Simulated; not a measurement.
# Al2Cl2F: a trial structure relaxed, part 3 of 4

Where does this trial cell of Al2Cl2F go when cell and atoms are let free?

DFT PBE, scalar-relativistic, plane waves, PAW. Earlier steps stand in the parts before.

### Step 8. Rough relaxation on the coarse mesh (after the kick)

The input, input.yaml:

```yaml
crystal:
  lattice:
    - [5.118500338, 0.0, 0.0]
    - [-0.204094791, 5.3386237582, 0.0]
    - [-0.1924925933, -0.3757720815, 11.1641858314]
  atoms:
    - { symbol: Al, position: [0.6535525024, 0.3536403813, 0.2397205117] }
    - { symbol: Al, position: [0.6906403478, 0.5477677018, 0.6993357128] }
    - { symbol: Al, position: [0.2713554989, 0.7193393795, 0.3055298449] }
    - { symbol: Al, position: [0.3087741227, 0.3497727615, 0.8112594959] }
    - { symbol: Cl, position: [0.7303109873, 0.0010373388, 0.1316944687] }
    - { symbol: Cl, position: [0.3314249787, 0.9465500422, 0.7808778077] }
    - { symbol: Cl, position: [0.232506197, 0.4510682509, 0.9899213963] }
    - { symbol: Cl, position: [0.7858903233, 0.7530851248, 0.5475558578] }
    - { symbol: F, position: [0.996508086, 0.4698409431, 0.260739505] }
    - { symbol: F, position: [0.9990369558, 0.4078980762, 0.7333653992] }
basis:
  ecutwfc: 420
kpoints:
  mp_grid: { grid: [4, 4, 2] }
hamiltonian:
  xc: pbe
scf:
  occupations: { method: gaussian, width: 0.1 }
  lower_state_search: "off"
output:
  forces: true
  stress: true
  eigenvalues: true
relax:
  adjacent_minimum: "off"
  f_tol: 0.04
  max_steps: 70
  cell: { stress_tol: 0.4 }
```

Command:

```
dft run input.yaml --threads 1 --pin off --max-ram 2560MiB --backend cpu --events-out ev --progress --plain --runs-dir out
```

What it wrote:

```text
Warning: RAYON_NUM_THREADS=1 ignored (pool sized by the plan → 1); use --threads N
Engine: dft, x86_64-unknown-linux-gnu
Pseudopotentials: kind: paw
Pseudopotential: Al, paw, valence charge 3, recommended cutoff 420 eV (normal), Al.paw
Pseudopotential: Cl, paw, valence charge 7, recommended cutoff 420 eV (normal), Cl.paw
Pseudopotential: F, paw, valence charge 7, recommended cutoff 420 eV (normal), F.paw
Functional definition: PBE
  parameter kappa = 0.804
  parameter beta = 0.06672455060314922
  exchange = pbe_x(kappa = kappa, mu = beta*pi^2/3)
  correlation = pbe_c(beta = beta)
Crystal: 10 atoms, lattice volume = 305.070 Å³
Basis set: ecut = 420 eV, 5967 PW (Γ), exchange–correlation on 72×72×150 points (8 copies of the dense FFT grid, shifted against one another)
Bands: 37, of which v1, the nominal top of the filled ones, is band 27 counted from 1 (26 counted from 0)
Symmetry: 1 space group operations
Space group: P1 (ITA 1), of the structure as read, at distance tolerance 6.7e-5 Å
k-points: 20 of 32 (time reversal used)
Non-local potential: Al, projectors of the file, l = 0: 2, l = 1: 2, l = 2: 1
Non-local potential: Cl, projectors of the file, l = 0: 2, l = 1: 2, l = 2: 2
Non-local potential: F, projectors of the file, l = 0: 2, l = 1: 2, l = 2: 1
PAW form: soft (Blöchl's): semilocal exchange-correlation on the pseudo side does not see the compensation charge
PAW one-centre angular grid: Al, 110 points (default); XC on 64 Gauss nodes
PAW one-centre angular grid: Cl, 110 points (default); XC on 64 Gauss nodes
PAW one-centre angular grid: F, 110 points (default); XC on 64 Gauss nodes
Initial density: superposition of atomic densities (neutral atoms: chi_scale 0, normalization atom), corrected by the library's trained network
Initial wavefunctions: pseudopotential atomic-orbital guess
Functional: x = pbe(κ = 0.804, μ = 0.2195149727645171), c = pbe(β = 0.06672455060314922)
SCF iter   1: F=—  HF=-8092.577190 eV  |F-HF|=—  |Δ(HF+E_count)|=         —  Δρ=4.16e-3  dr2=3.67e-1  ethr=1.77e-3  ⟨swp⟩=8.9  Hψ=3929  notcnv=0
preconditioner: auto → Resta (q_TF=auto, 2.044 Å⁻¹)  ε∞=3.2  [insulator: Δε(μ)=1.684 eV  Ē_g=10.072 eV  σ=0.100 eV  W_gap=1.00  n_scr=46 (ndim 8)  ℏωp=15.0 eV  f_vac=0.140  D(μ)=0.00/eV (n_scr^D=0)  ε∞_Penn≈3.2]
SCF iter   2: F=—  HF=-8092.488799 eV  |F-HF|=—  |Δ(HF+E_count)|=   8.84e-2  Δρ=2.36e-3  dr2=1.23e-1  ethr=6.79e-4  ⟨swp⟩=1.9  Hψ=926  notcnv=0  defer=61
SCF iter   3: F=—  HF=-8092.443782 eV  |F-HF|=—  |Δ(HF+E_count)|=   4.50e-2  Δρ=2.06e-3  dr2=1.66e-2  ethr=2.27e-4  ⟨swp⟩=2.4  Hψ=1236  notcnv=0  defer=61
SCF iter   4: F=—  HF=-8092.440391 eV  |F-HF|=—  |Δ(HF+E_count)|=   3.39e-3  Δρ=1.18e-3  dr2=3.18e-3  ethr=3.07e-5  ⟨swp⟩=2.1  Hψ=1458  notcnv=0  defer=64
SCF iter   5: F=—  HF=-8092.440102 eV  |F-HF|=—  |Δ(HF+E_count)|=   2.89e-4  Δρ=2.80e-4  dr2=3.03e-4  ethr=5.88e-6  ⟨swp⟩=2.0  Hψ=1202  notcnv=0  defer=64
SCF iter   6: F=—  HF=-8092.440244 eV  |F-HF|=—  |Δ(HF+E_count)|=   1.42e-4  Δρ=6.31e-5  dr2=2.28e-5  ethr=5.62e-7  ⟨swp⟩=2.0  Hψ=1090  notcnv=0  defer=64
SCF iter   7: F=—  HF=-8092.440391 eV  |F-HF|=—  |Δ(HF+E_count)|=   1.47e-4  Δρ=3.59e-5  dr2=3.60e-6  ethr=4.23e-8  ⟨swp⟩=2.0  Hψ=1122  notcnv=0  defer=64
SCF iter   8: F=—  HF=-8092.440393 eV  |F-HF|=—  |Δ(HF+E_count)|=   2.07e-6  Δρ=2.22e-5  dr2=1.05e-6  ethr=6.66e-9  ⟨swp⟩=2.0  Hψ=1190  notcnv=0  defer=64
SCF iter   9: F=-8092.440393 eV  HF=-8092.440393 eV  |F-HF|=8.33e-8  |Δ(HF+E_count)|=   2.69e-8  Δρ=5.11e-6  dr2=9.90e-8  ethr=1.85e-10  ⟨swp⟩=13.4  Hψ=4461  notcnv=0
SCF 1 converged in 9 iterations: F = -8092.440393 eV  dr2 = 9.90e-8
relax step   1: F+E_penalty+E_count = -8092.44039301 eV  Δ(F+E_penalty+E_count) = +0.000e0 eV  max|allowed force component| = 1.689e-1 eV/Å  Δτ_max = 0.0000 Å  P = +0.175 GPa  Ω = 305.070 Å³  (9 SCF iters, dr2 threshold 1.00e-7 eV, accepted)
Crystal: 10 atoms, lattice volume = 313.354 Å³
Basis set: ecut = 420 eV, 6111 PW (Γ), exchange–correlation on 72×72×150 points (8 copies of the dense FFT grid, shifted against one another)
Initial density: handed on by an earlier stage of this run
Initial wavefunctions: those handed on with the density
iter 1 solved again at ethr=1.48e-4 eV; its pass at ethr=3.10e-3 eV (dr2=7.99e-2 eV) is discarded
SCF iter   1: F=—  HF=-8092.478987 eV  |F-HF|=—  |Δ(HF+E_count)|=         —  Δρ=6.67e-3  dr2=8.01e-2  ethr=1.48e-4  ⟨swp⟩=1.0  Hψ=4435  notcnv=0
preconditioner: auto → Resta (q_TF=auto, 2.035 Å⁻¹)  ε∞=3.6  [insulator: Δε(μ)=0.883 eV  Ē_g=8.433 eV  σ=0.100 eV  W_gap=1.00  n_scr=46 (ndim 8)  ℏωp=13.6 eV  f_vac=0.166  D(μ)=0.00/eV (n_scr^D=0)  ε∞_Penn≈3.6]
SCF iter   2: F=—  HF=-8092.469952 eV  |F-HF|=—  |Δ(HF+E_count)|=   9.03e-3  Δρ=3.39e-3  dr2=1.81e-2  ethr=1.48e-4  ⟨swp⟩=1.9  Hψ=776  notcnv=0
SCF iter   3: F=—  HF=-8092.470245 eV  |F-HF|=—  |Δ(HF+E_count)|=   2.93e-4  Δρ=4.88e-4  dr2=6.72e-4  ethr=3.35e-5  ⟨swp⟩=2.0  Hψ=1160  notcnv=0
SCF iter   4: F=—  HF=-8092.470347 eV  |F-HF|=—  |Δ(HF+E_count)|=   1.02e-4  Δρ=2.80e-4  dr2=1.78e-4  ethr=1.24e-6  ⟨swp⟩=2.0  Hψ=1265  notcnv=0
SCF iter   5: F=—  HF=-8092.470354 eV  |F-HF|=—  |Δ(HF+E_count)|=   7.05e-6  Δρ=1.08e-4  dr2=2.81e-5  ethr=3.30e-7  ⟨swp⟩=2.0  Hψ=1066  notcnv=0
SCF iter   6: F=—  HF=-8092.470359 eV  |F-HF|=—  |Δ(HF+E_count)|=   5.08e-6  Δρ=2.35e-5  dr2=2.82e-6  ethr=5.21e-8  ⟨swp⟩=2.0  Hψ=1280  notcnv=0
SCF iter   7: F=-8092.470362 eV  HF=-8092.470362 eV  |F-HF|=2.52e-7  |Δ(HF+E_count)|=   3.06e-6  Δρ=6.98e-6  dr2=2.73e-7  ethr=1.85e-9  ⟨swp⟩=9.5  Hψ=3438  notcnv=0
SCF 2 converged in 7 iterations: F = -8092.470362 eV  dr2 = 2.73e-7
relax step   2: F+E_penalty+E_count = -8092.47036241 eV  Δ(F+E_penalty+E_count) = -2.997e-2 eV  max|allowed force component| = 1.643e-1 eV/Å  Δτ_max = 0.1040 Å  P = +0.018 GPa  Ω = 313.354 Å³  energy of the carried Pulay correction = -4.376e-3 eV  (7 SCF iters, dr2 threshold 1.00e-6 eV, accepted)
Crystal: 10 atoms, lattice volume = 322.913 Å³
Basis set: ecut = 420 eV, 6317 PW (Γ), exchange–correlation on 72×72×150 points (8 copies of the dense FFT grid, shifted against one another)
iter 1 solved again at ethr=1.21e-4 eV; its pass at ethr=3.10e-3 eV (dr2=6.55e-2 eV) is discarded
SCF iter   1: F=—  HF=-8092.495498 eV  |F-HF|=—  |Δ(HF+E_count)|=         —  Δρ=4.73e-3  dr2=6.59e-2  ethr=1.21e-4  ⟨swp⟩=1.0  Hψ=3889  notcnv=0
preconditioner: auto → Resta (q_TF=auto, 2.025 Å⁻¹)  ε∞=3.5  [insulator: Δε(μ)=0.890 eV  Ē_g=8.440 eV  σ=0.100 eV  W_gap=1.00  n_scr=48 (ndim 8)  ℏωp=13.4 eV  f_vac=0.178  D(μ)=0.00/eV (n_scr^D=0)  ε∞_Penn≈3.5]
SCF iter   2: F=—  HF=-8092.487317 eV  |F-HF|=—  |Δ(HF+E_count)|=   8.18e-3  Δρ=2.36e-3  dr2=1.27e-2  ethr=1.21e-4  ⟨swp⟩=1.0  Hψ=740  notcnv=0
SCF iter   3: F=—  HF=-8092.487581 eV  |F-HF|=—  |Δ(HF+E_count)|=   2.65e-4  Δρ=6.17e-4  dr2=1.16e-3  ethr=2.35e-5  ⟨swp⟩=2.2  Hψ=1160  notcnv=0
SCF iter   4: F=—  HF=-8092.487751 eV  |F-HF|=—  |Δ(HF+E_count)|=   1.69e-4  Δρ=3.43e-4  dr2=2.85e-4  ethr=2.14e-6  ⟨swp⟩=2.0  Hψ=1262  notcnv=0
SCF iter   5: F=—  HF=-8092.487475 eV  |F-HF|=—  |Δ(HF+E_count)|=   2.75e-4  Δρ=1.12e-4  dr2=3.98e-5  ethr=5.27e-7  ⟨swp⟩=2.0  Hψ=1280  notcnv=0
SCF iter   6: F=—  HF=-8092.487485 eV  |F-HF|=—  |Δ(HF+E_count)|=   9.69e-6  Δρ=3.07e-5  dr2=5.23e-6  ethr=7.37e-8  ⟨swp⟩=2.0  Hψ=1260  notcnv=0
SCF iter   7: F=—  HF=-8092.487489 eV  |F-HF|=—  |Δ(HF+E_count)|=   3.82e-6  Δρ=2.14e-5  dr2=1.10e-6  ethr=1.85e-9  ⟨swp⟩=9.4  Hψ=3909  notcnv=0
SCF iter   8: F=-8092.487489 eV  HF=-8092.487489 eV  |F-HF|=2.65e-8  |Δ(HF+E_count)|=   1.62e-7  Δρ=8.42e-6  dr2=1.74e-7  ethr=1.85e-9  ⟨swp⟩=6.0  Hψ=3040  notcnv=0
SCF 3 converged in 8 iterations: F = -8092.487489 eV  dr2 = 1.74e-7
relax step   3: F+E_penalty+E_count = -8092.48748900 eV  Δ(F+E_penalty+E_count) = -1.713e-2 eV  max|allowed force component| = 1.193e-1 eV/Å  Δτ_max = 0.1184 Å  P = -0.142 GPa  Ω = 322.913 Å³  energy of the carried Pulay correction = -9.283e-3 eV  (8 SCF iters, dr2 threshold 1.00e-6 eV, accepted)
[... from here on, the SCF cycles and remarks between the steps are left out ...]
relax step   4: F+E_penalty+E_count = -8092.49152865 eV  Δ(F+E_penalty+E_count) = -4.040e-3 eV  max|allowed force component| = 1.048e-1 eV/Å  Δτ_max = 0.0805 Å  P = -0.086 GPa  Ω = 326.294 Å³  energy of the carried Pulay correction = -1.098e-2 eV  (6 SCF iters, dr2 threshold 8.90e-7 eV, accepted)
relax step   5: F+E_penalty+E_count = -8092.48428515 eV  Δ(F+E_penalty+E_count) = +7.243e-3 eV  max|allowed force component| = 2.806e-1 eV/Å  Δτ_max = 0.1461 Å  P = +0.432 GPa  Ω = 316.720 Å³  energy of the carried Pulay correction = -6.121e-3 eV  (8 SCF iters, dr2 threshold 6.86e-7 eV, rejected (line search))
relax step   6: F+E_penalty+E_count = -8092.50208128 eV  Δ(F+E_penalty+E_count) = -1.055e-2 eV  max|allowed force component| = 5.483e-2 eV/Å  Δτ_max = 0.0700 Å  P = +0.022 GPa  Ω = 322.318 Å³  energy of the carried Pulay correction = -8.982e-3 eV  (9 SCF iters, accepted)
relax step   7: F+E_penalty+E_count = -8092.50489799 eV  Δ(F+E_penalty+E_count) = -2.817e-3 eV  max|allowed force component| = 5.211e-2 eV/Å  Δτ_max = 0.0649 Å  P = +0.037 GPa  Ω = 321.135 Å³  energy of the carried Pulay correction = -8.382e-3 eV  (7 SCF iters, dr2 threshold 1.88e-7 eV, accepted)
relax step   8: F+E_penalty+E_count = -8092.50670770 eV  Δ(F+E_penalty+E_count) = -1.810e-3 eV  max|allowed force component| = 6.012e-2 eV/Å  Δτ_max = 0.0499 Å  P = +0.021 GPa  Ω = 320.279 Å³  energy of the carried Pulay correction = -7.946e-3 eV  (7 SCF iters, dr2 threshold 1.70e-7 eV, accepted)
relax step   9: F+E_penalty+E_count = -8092.50743627 eV  Δ(F+E_penalty+E_count) = -7.286e-4 eV  max|allowed force component| = 4.741e-2 eV/Å  Δτ_max = 0.0156 Å  P = +0.001 GPa  Ω = 320.764 Å³  energy of the carried Pulay correction = -8.193e-3 eV  (6 SCF iters, dr2 threshold 2.26e-7 eV, accepted)
relax step  10: F+E_penalty+E_count = -8092.50797894 eV  Δ(F+E_penalty+E_count) = -5.427e-4 eV  max|allowed force component| = 3.140e-2 eV/Å  Δτ_max = 0.0259 Å  P = -0.021 GPa  Ω = 321.188 Å³  energy of the carried Pulay correction = -8.408e-3 eV  (6 SCF iters, dr2 threshold 1.41e-7 eV, accepted)
Basis set: ecut = 420 eV, 6279 PW (Γ), exchange–correlation on 72×72×160 points (8 copies of the dense FFT grid, shifted against one another)
Initial wavefunctions: pseudopotential atomic-orbital guess (no wavefunctions were taken with the density)
iter 1 solved again at ethr=9.82e-7 eV; its pass at ethr=3.10e-3 eV (dr2=5.30e-4 eV) is discarded
SCF iter   1: F=—  HF=-8092.528354 eV  |F-HF|=—  |Δ(HF+E_count)|=         —  Δρ=4.30e-4  dr2=8.79e-5  ethr=9.82e-7  ⟨swp⟩=3.1  Hψ=5750  notcnv=0
preconditioner: auto → Resta (q_TF=auto, 2.027 Å⁻¹)  ε∞=3.5  [insulator: Δε(μ)=0.716 eV  Ē_g=8.457 eV  σ=0.100 eV  W_gap=1.00  n_scr=46 (ndim 8)  ℏωp=13.4 eV  f_vac=0.174  D(μ)=0.00/eV (n_scr^D=0)  ε∞_Penn≈3.5]
SCF iter   2: F=—  HF=-8092.529372 eV  |F-HF|=—  |Δ(HF+E_count)|=   1.02e-3  Δρ=1.93e-4  dr2=2.29e-5  ethr=1.63e-7  ⟨swp⟩=2.0  Hψ=1280  notcnv=0
SCF iter   3: F=—  HF=-8092.529687 eV  |F-HF|=—  |Δ(HF+E_count)|=   3.15e-4  Δρ=8.42e-5  dr2=2.89e-6  ethr=4.24e-8  ⟨swp⟩=2.0  Hψ=1160  notcnv=0
SCF iter   4: F=—  HF=-8092.529794 eV  |F-HF|=—  |Δ(HF+E_count)|=   1.07e-4  Δρ=4.78e-6  dr2=4.26e-8  ethr=5.35e-9  ⟨swp⟩=2.0  Hψ=1280  notcnv=0
SCF iter   5: F=—  HF=-8092.529794 eV  |F-HF|=—  |Δ(HF+E_count)|=   1.42e-8  Δρ=2.06e-6  dr2=1.15e-8  ethr=1.19e-11  ⟨swp⟩=9.8  Hψ=3488  notcnv=0
SCF iter   6: F=-8092.529794 eV  HF=-8092.529794 eV  |F-HF|=2.68e-9  |Δ(HF+E_count)|=   6.15e-9  Δρ=8.69e-7  dr2=2.66e-9  ethr=1.19e-11  ⟨swp⟩=4.0  Hψ=2320  notcnv=0
SCF 11 converged in 6 iterations: F = -8092.529794 eV  dr2 = 2.66e-9
relax step  11: F+E_penalty+E_count = -8092.52979417 eV  Δ(F+E_penalty+E_count) = -2.182e-2 eV  max|allowed force component| = 3.152e-2 eV/Å  Δτ_max = 0.0000 Å  P = +0.093 GPa  Ω = 321.188 Å³  stress off target by 2.26e-1 GPa  SCF on the basis re-selected at this cell (its energy is not comparable with the rows above)  (6 SCF iters)
basis re-selected at this cell: Δ(F+E_penalty+E_count) = -2.182e-2 eV, ΔP = +0.115 GPa vs the last step (what re-selecting the basis moved, of the pressure what is left beyond the Pulay correction that the steps carried, after the strain that the cell walked since its last selection, with what the two solves' SCF thresholds leave and, on support functions, any second-order correction that the steps lacked; it is no measure of the basis error at this ecutwfc). The dense FFT grid was sized anew with the basis: this SCF ran on 36×36×80 points, the steps before it on 36×36×75, so part of this shift can come from that change (see relax.cell in the input reference). This SCF's stress stands 2.26e-1 GPa from its target on what of the cell is left free (relax.cell.stress_tol is 4.00e-1 GPa) and its largest allowed force component is 3.15e-2 eV/Å (relax.f_tol is 4.00e-2 eV/Å): within both
SCF converged after 6 iterations
Free energy (F): -8092.529794 eV
Harris-Foulkes:  -8092.529794 eV  (|F-HF|=2.68e-9)
Internal energy: -8092.529794 eV  (E = F + TS)
E sigma→0 (E₀):  -8092.529794 eV
Entropy (-TS):   -0.000000 eV (-0.000 meV/atom)
Fermi energy:    2.331722 eV
--- Per-component energies (eV) ---
  E_band       = -368.478754
  E_kinetic    = 1139.174216
  E_local      = -3582.150791  (includes V_loc(G=0)·N_el)
  E_nonlocal   = 304.007646
  E_hartree    = 1351.390331
  E_xc         = -739.721203
  E_vxc        = -798.118725  (∫ρ·V_xc dr)
  E_paw        = -4907.326786  (= ΣΔE_a)
  E_vpaw       = -134.176229  (= ΣTr[D̂ρ^β])
  E_aug_tail   = 0.004497  (compensation charges beyond the density's cutoff)
  E_ewald      = -1657.907704
  E_smearing   = -0.000000  (= −TS)
  E_closure    = 0.000000  (closes the sum)
  Σ components = -8092.529794   (vs F -8092.529794, Δ=0.00e0)
--- Forces (eV/Å), atoms counted from 1 ---
  atom   1  Al     0.00505918    -0.02466277    -0.01288437
  atom   2  Al    -0.01576323    -0.00260002     0.01385948
  atom   3  Al    -0.02153361    -0.01346010    -0.00407388
  atom   4  Al     0.00440887    -0.00676480    -0.01047119
  atom   5  Cl    -0.00980542     0.00215340     0.00497482
  atom   6  Cl     0.00161097    -0.00198066    -0.00403814
  atom   7  Cl     0.00063200     0.01031765     0.00456148
  atom   8  Cl     0.00067111     0.00174342    -0.00301143
  atom   9  F      0.02787018     0.03151994     0.00729132
  atom  10  F      0.00685398     0.00374903     0.00377235
  max |Σ_I F_I| component: 1.96e-5 eV/Å
--- Stress (GPa, compression-positive) ---
       -0.002014      -0.024195      -0.001753
       -0.024185       0.079487      -0.058130
       -0.001758      -0.058129       0.202520
  P = ⅓ Tr σ = 0.0933 GPa (0.933 kbar)
--- Band table (eV; the first three rows and the last of 20) ---
  k-point 0: bands = ["-25.6618", "-23.6295", "-15.1853", "-15.0487", "-14.4858", "-13.6172", "-9.1349", "-7.0402", "-6.7472", "-6.6013", "-5.0773", "-4.8888", "-4.7028", "-4.6443", "-3.9862", "-3.4494", "-3.2922", "-2.9742", "-2.6821", "-2.5958", "-2.3065", "-2.1806", "-1.8699", "-1.8261", "-1.3602", "-1.0921", "1.9575", "2.9394", "3.1904", "3.8658", "4.0298", "4.4607", "5.0049", "5.7099", "6.1939", "6.1998", "6.3651"]
  k-point 1: bands = ["-25.6618", "-23.6295", "-15.1853", "-15.0487", "-14.4858", "-13.6172", "-9.1349", "-7.0401", "-6.7473", "-6.6012", "-5.1075", "-4.8436", "-4.7067", "-4.6298", "-4.0434", "-3.3714", "-3.3456", "-2.9620", "-2.6876", "-2.6009", "-2.2989", "-2.1871", "-1.8943", "-1.7752", "-1.3576", "-1.1235", "1.9788", "2.9478", "3.2876", "3.7462", "3.9169", "4.3991", "5.2223", "5.8148", "5.9654", "6.3279", "6.5049"]
  k-point 2: bands = ["-25.6615", "-23.6293", "-15.1774", "-15.0356", "-14.5008", "-13.6184", "-9.1438", "-7.0417", "-6.7035", "-6.5957", "-5.5917", "-4.8164", "-4.6898", "-4.4884", "-3.8774", "-3.4017", "-3.2413", "-3.0421", "-2.7600", "-2.6006", "-2.2621", "-2.1090", "-1.9389", "-1.5028", "-1.3571", "-1.0334", "1.4044", "2.8749", "3.1137", "3.9653", "4.4372", "4.5838", "5.1538", "5.8446", "6.0646", "6.3732", "6.4811"]
  k-point 19: bands = ["-25.6594", "-23.6276", "-15.1059", "-15.0722", "-14.5108", "-13.6106", "-9.3195", "-7.1749", "-6.6733", "-6.6231", "-5.4174", "-4.8646", "-4.7541", "-4.5844", "-3.6696", "-3.4077", "-3.3303", "-3.1567", "-2.7843", "-2.6767", "-2.4441", "-2.0204", "-1.6308", "-1.4358", "-1.0857", "-0.6394", "1.0847", "2.7999", "3.3943", "3.5824", "3.8796", "4.2692", "4.7158", "5.4988", "5.9026", "6.3730", "6.8439"]
--- Relaxed structure (10 steps of the walk, 9 accepted, 1 SCFs on fresh bases) ---
  F+E_penalty+E_count = -8092.52979417 eV   max|allowed force component| = 3.152e-2 eV/Å   (the final SCF, on the basis selected at the relaxed cell)
  cell:  # Å, volume = 321.1877 Å³
    - [5.056879583891751, -0.003669634569560396, 0.02295843035658538]
    - [-0.20546517742234857, 5.378198611524569, -0.1372692320639715]
    - [-0.13983016288518724, -0.6635538195143048, 11.826234110311365]
  atoms:
    - { symbol: Al, position: [0.6346003686668137, 0.31782650414722075, 0.23178401565187956] }
    - { symbol: Al, position: [0.6923921698761426, 0.5512577553383413, 0.7030860855740827] }
    - { symbol: Al, position: [0.2634859113224281, 0.6956291304407987, 0.29331017286600963] }
    - { symbol: Al, position: [0.3161651023162586, 0.3679697310701725, 0.8154786834274237] }
    - { symbol: Cl, position: [0.7734537361799912, -0.0020924713509253273, 0.12313647941701505] }
    - { symbol: Cl, position: [0.3156248148076425, 0.9660108245093928, 0.7775355367137478] }
    - { symbol: Cl, position: [0.2656433366621942, 0.4800084812260122, 0.9881104007312543] }
    - { symbol: Cl, position: [0.7712042725982432, 0.7149188909715506, 0.5507920847335326] }
    - { symbol: F, position: [0.9612357922806449, 0.46923553666392476, 0.2714422871177802] }
    - { symbol: F, position: [1.0061944951896404, 0.43923561708351105, 0.7453242537672741] }
```

It took 4.2 min on 1 thread of Intel Xeon at 2.70GHz, shared host; peak memory 0.55 GiB.

Step by step:

| step | energy from step 1 (eV/cell) | largest force component (eV/Å) | pressure (GPa) | volume (Å³) |
| --- | --- | --- | --- | --- |
| 1 | 0.0000 | 0.1689 | 0.18 | 305.07 |
| 2 | -0.0300 | 0.1643 | 0.02 | 313.35 |
| 3 | -0.0471 | 0.1193 | -0.14 | 322.91 |
| 4 | -0.0511 | 0.1048 | -0.09 | 326.29 |
| 5 | -0.0439 | 0.2806 | 0.43 | 316.72 |
| 6 | -0.0617 | 0.0548 | 0.02 | 322.32 |
| 7 | -0.0645 | 0.0521 | 0.04 | 321.14 |
| 8 | -0.0663 | 0.0601 | 0.02 | 320.28 |
| 9 | -0.0670 | 0.0474 | 0.00 | 320.76 |
| 10 | -0.0676 | 0.0314 | -0.02 | 321.19 |
| 11 | -0.0894 | 0.0315 | 0.09 | 321.19 |

Step 1 is the start. Step 11 repeats the geometry before it on a plane-wave basis chosen anew for that cell, so its energy need not be comparable with the rows above. Step 5 was tried and not accepted.

|  | before | after | change |
| --- | --- | --- | --- |
| a (Å) | 5.119 | 5.057 | -1.2 % |
| b (Å) | 5.343 | 5.384 | +0.8 % |
| c (Å) | 11.172 | 11.846 | +6.0 % |
| α (°) | 91.89 | 94.64 | +3.0 % |
| β (°) | 90.99 | 90.41 | -0.6 % |
| γ (°) | 92.19 | 92.24 | 0.0 % |
| volume (Å³/atom) | 30.51 | 32.12 | +5.3 % |
| shortest distance (Å) | 1.812 | 1.801 | -0.6 % |
| space group (0.01 Å) | P1 | P1 | same |

[end of part 3 of 4]
